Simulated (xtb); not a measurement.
# GeH4Te (SMILES [GeH3][TeH]) at GFN-FF

What is the energy change on altering one bond length of GeH4Te at GFN-FF? 

The results are computed with xtb 6.7.1.

11 further runs of the same task are left out: 11 set aside as unsound or not needed.

## Step 1: The structure to begin with

The species is GeH4Te (6 atoms), meant as a singlet with charge 0. As SMILES, `[GeH3][TeH]`. The shape is that of a PBE0-D4/def2-TZVP optimisation.

Bond lengths: Ge1–Te2 2.558 Å, Ge1–H3 1.535 Å, Ge1–H4 1.534 Å, Ge1–H5 1.535 Å, Te2–H6 1.658 Å. Angles: Ge1–Te2–H6 91.6°, Te2–Ge1–H3 110.7°, Te2–Ge1–H4 105.3°, Te2–Ge1–H5 110.6°, H3–Ge1–H4 110.2°, H3–Ge1–H5 109.9°, H4–Ge1–H5 110.2°.

## Step 2: Energy and gradient at GFN-FF

Contents of struc.tmol:

```
$coord
     -0.590728386558     -0.488683175828     -1.014782928924  ge
     -0.096753977581      1.844750642860      3.188723862694  te
      0.205980147584     -3.265068798128     -0.744174147878  h
     -3.413601271524     -0.317285016325     -1.655211112560  h
      0.984736283542      0.794629835405     -3.085166871064  h
      2.989924674383      1.310714040040      3.223305850774  h
$end
```

On the command line:

```
$ xtb struc.tmol --gff --grad > struc.out
```

The log of the run:

```text
* xtb version 6.7.1
[...]
         ::                     SUMMARY                     ::
         :::::::::::::::::::::::::::::::::::::::::::::::::::::
         :: total energy              -0.355166052031 Eh    ::
         :: gradient norm              0.010955562427 Eh/a0 ::
         ::.................................................::
         :: bond energy               -0.387274398035 Eh    ::
         :: angle energy               0.019406671808 Eh    ::
         :: torsion energy             0.000000467570 Eh    ::
         :: repulsion energy           0.019689831497 Eh    ::
         :: electrostat energy        -0.004656766412 Eh    ::
         :: dispersion energy         -0.002330349897 Eh    ::
         :: HB energy                  0.000000000000 Eh    ::
         :: XB energy                  0.000000000000 Eh    ::
         :: bonded atm energy         -0.000001508562 Eh    ::
         :: external energy            0.000000000000 Eh    ::
         :: add. restraining           0.000000000000 Eh    ::
         :: total charge               0.000000000000 e     ::
[...]
molecular dipole:
                 x           y           z       tot (Debye)
 q only:        0.030      -0.132      -0.219       0.653
           -------------------------------------------------
          | TOTAL ENERGY               -0.355166052031 Eh   |
          | GRADIENT NORM               0.010955562427 Eh/α |
           -------------------------------------------------
########################################################################
[WARNING] Runtime exception occurred
-1- gfnff_setup: Could not read topology file.
########################################################################
[...]
```

Standard error:

```text
normal termination of xtb
```

It took 0.022 s on 1 thread of Arm Neoverse N1, shared host.

## Step 3: The distorted shape, same level

Contents of .CHRG:

```
0
```

Contents of .UHF:

```
0
```

Contents of geom.xyz:

```xyz
6
GeH4Te
Ge    -0.43767    -0.36047    -0.37265
Te    -0.17627     0.87433     1.85175
H     -0.01607    -1.82967    -0.22945
H     -1.93147    -0.26977    -0.71155
H      0.52110     0.42050    -1.63260
H      1.45713     0.59173     1.87005
```

On the command line:

```
$ xtb geom.xyz --gfnff --grad -P 1 | tee run.log
```

The log of the run:

```text
* xtb version 6.7.1
[...]
         ::                     SUMMARY                     ::
         :::::::::::::::::::::::::::::::::::::::::::::::::::::
         :: total energy              -0.344365053008 Eh    ::
         :: gradient norm              0.070680339496 Eh/a0 ::
         ::.................................................::
         :: bond energy               -0.370904425259 Eh    ::
         :: angle energy               0.016075557835 Eh    ::
         :: torsion energy             0.000000462748 Eh    ::
         :: repulsion energy           0.017470372864 Eh    ::
         :: electrostat energy        -0.004625544555 Eh    ::
         :: dispersion energy         -0.002380193421 Eh    ::
         :: HB energy                  0.000000000000 Eh    ::
         :: XB energy                  0.000000000000 Eh    ::
         :: bonded atm energy         -0.000001283219 Eh    ::
         :: external energy            0.000000000000 Eh    ::
         :: add. restraining           0.000000000000 Eh    ::
         :: total charge              -0.000000000000 e     ::
[...]
molecular dipole:
                 x           y           z       tot (Debye)
 q only:        0.033      -0.131      -0.229       0.674
           -------------------------------------------------
          | TOTAL ENERGY               -0.344365053008 Eh   |
          | GRADIENT NORM               0.070680339496 Eh/α |
           -------------------------------------------------
########################################################################
[WARNING] Runtime exception occurred
-1- gfnff_setup: Could not read topology file.
########################################################################
[...]
```

Standard error:

```text
normal termination of xtb
```

Run time: 0.018 s. Hardware: 1 thread of Arm Neoverse N1, shared host.

## Step 4: Outcome

At GFN-FF:

| quantity | value |
| --- | --- |
| first shape: steric energy (arbitrary zero) | -0.35517 Eh |
| first shape: dipole moment (from atomic charges) | 0.65 D |
| first shape: dispersion energy | -6.12 kJ/mol |
| first shape: largest force on an atom | 0.465 eV/Å |
| distorted shape: steric energy (arbitrary zero) | -0.34437 Eh |
| distorted shape: dipole moment (from atomic charges) | 0.67 D |
| distorted shape: dispersion energy | -6.25 kJ/mol |
| distorted shape: largest force on an atom | 2.659 eV/Å |
| energy change with the Ge1–H5 bond stretched from 1.535 to 1.765 Å | 0.294 eV |

In words: With the Ge1–H5 bond stretched from 1.535 to 1.765 Å the energy rises by 0.29 eV (28.4 kJ/mol). The first shape isn't relaxed at this level, so the change isn't measured from a minimum. The largest force (first shape) is 0.46 eV/Å: the shape isn't a stationary point for this species at this level.
